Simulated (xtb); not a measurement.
**C2H6PSi2 (SMILES C#C[SiH2][P][SiH3]): GFN2-xTB**

We compute energy and gradient of C2H6PSi2. 

Program for the calculation: xtb 6.7.1 later snapshot.

7 further runs of the same task are left out: 7 set aside as unsound or not needed.

**1. The system as given**

The species is C2H6PSi2 (11 atoms), meant as a doublet with charge 0. SMILES: `C#C[SiH2][P][SiH3]`. The shape was relaxed beforehand at GFN2-xTB. This is one conformer, not always the lowest.

Bond lengths: C1–C2 1.202 Å, C2–Si3 1.852 Å, Si3–P4 2.237 Å, P4–Si5 2.224 Å, C1–H6 1.053 Å, Si3–H7 1.469 Å, Si3–H8 1.465 Å, Si5–H9 1.465 Å, Si5–H10 1.461 Å, Si5–H11 1.463 Å. Some angles: C1–C2–Si3 177.1°, C2–Si3–P4 110.3°, Si3–P4–Si5 101.1°, C2–C1–H6 178.9°, C2–Si3–H7 107.3°, C2–Si3–H8 108.7°, P4–Si3–H7 111.6°, P4–Si3–H8 107.3°, P4–Si5–H9 110.4°, P4–Si5–H10 106.4°.

**2. Energy and forces at GFN2-xTB**

xtb.inp reads:

```
$chrg 0
$spin 1
$end
```

input.xyz reads:

```xyz
11
start
C     -0.51348000     1.82235500     1.84672000
C     -0.48835700     0.65229900     1.57043400
Si    -0.48229900    -1.12814100     1.06082800
P     -0.94589500    -1.31088400    -1.11996900
Si     0.65424100    -0.04470500    -2.00341300
H     -0.52986300     2.84211000     2.10742700
H      0.84575100    -1.66962200     1.37890000
H     -1.53964800    -1.83004200     1.79210900
H      1.97494300    -0.59946000    -1.69421400
H      0.44031500    -0.05770900    -3.44891100
H      0.58427100     1.32380000    -1.48990200
```

The run is started by

```bash
$ xtb --acc 0.0001 -I xtb.inp --grad --gfn 2 -- input.xyz | tee input.out
```

Standard output:

```text
* xtb version 6.7.1
[...]
          :  # basis functions                  44          :
[...]
          :  # electrons                        27          :
[...]
          :  Hamiltonian                  GFN2-xTB          :
[...]
          :  net charge                          0          :
          :  unpaired electrons                  1          :
[...]
   *** convergence criteria satisfied after 22 iterations ***
[...]
         ::                     SUMMARY                     ::
         :::::::::::::::::::::::::::::::::::::::::::::::::::::
         :: total energy             -13.203999255441 Eh    ::
         :: gradient norm              0.000081821613 Eh/a0 ::
         :: HOMO-LUMO gap              3.347850389833 eV    ::
         ::.................................................::
         :: SCC energy               -13.414075206663 Eh    ::
         :: -> isotropic ES            0.026619327978 Eh    ::
         :: -> anisotropic ES         -0.001157930577 Eh    ::
         :: -> anisotropic XC          0.014450002006 Eh    ::
         :: -> dispersion             -0.009327431380 Eh    ::
         :: repulsion energy           0.210075951222 Eh    ::
         :: add. restraining           0.000000000000 Eh    ::
         :: total charge              -0.000000000000 e     ::
         :::::::::::::::::::::::::::::::::::::::::::::::::::::
[...]
        14        1.0000           -0.3425704              -9.3218 (HOMO)
        15                         -0.2195392              -5.9740 (LUMO)
[...]
     #   Z          covCN         q      C6AA      α(0)
     1   6          1.910    -0.076    33.176     9.302
     2   6          1.861    -0.120    34.496     9.487
     3  14          3.650     0.470    98.258    19.005
     4  15          1.858    -0.352   198.185    26.595
     5  14          3.690     0.448    98.522    19.013
     6   1          0.928     0.078     2.001     2.212
     7   1          0.917    -0.085     5.072     3.522
     8   1          0.918    -0.081     4.941     3.476
     9   1          0.918    -0.096     5.414     3.639
    10   1          0.919    -0.093     5.311     3.604
    11   1          0.918    -0.093     5.338     3.614
[...]
     #   Z sym  total        # sym  WBO       # sym  WBO       # sym  WBO
 ---------------------------------------------------------------------------
     1   6      3.974 --     2      2.911     6      0.966
     2   6      3.949 --     1      2.911     3      0.927
     3  14      3.758 --     4      0.980     2      0.927     8      0.872
                             7      0.865
     4  15      2.326 --     5      1.047     3      0.980
     5  14      3.737 --     4      1.047    10      0.887    11      0.880
                             9      0.879
     6   1      0.994 --     1      0.966
     7   1      0.993 --     3      0.865
     8   1      0.993 --     3      0.872
     9   1      0.991 --     5      0.879
    10   1      0.991 --     5      0.887
    11   1      0.991 --     5      0.880
[...]
molecular dipole:
                 x           y           z       tot (Debye)
 q only:        0.423       0.275       0.358
   full:        0.471       0.361       0.292       1.680
molecular quadrupole (traceless):
[...]
          | TOTAL ENERGY              -13.203999255441 Eh   |
          | GRADIENT NORM               0.000081821613 Eh/α |
          | HOMO-LUMO GAP               3.347850389833 eV   |
           -------------------------------------------------
[...]
```

Standard error:

```text
normal termination of xtb
```

It took 0.026 s on 1 thread of Arm Neoverse V2, shared host.

**3. Summary of results**

Level: GFN2-xTB.

```
                      quantity          value
                  total energy   -13.20400 Eh
                 dipole moment         1.68 D
   HOMO energy (partly filled)       -9.32 eV
                   LUMO energy       -5.97 eV
             dispersion energy  -24.49 kJ/mol
      largest force on an atom     0.003 eV/Å
mean polarisability (D4 model)    103.5 bohr³
```

In words: Mulliken charges run from -0.35 on P4 to +0.47 on Si3.
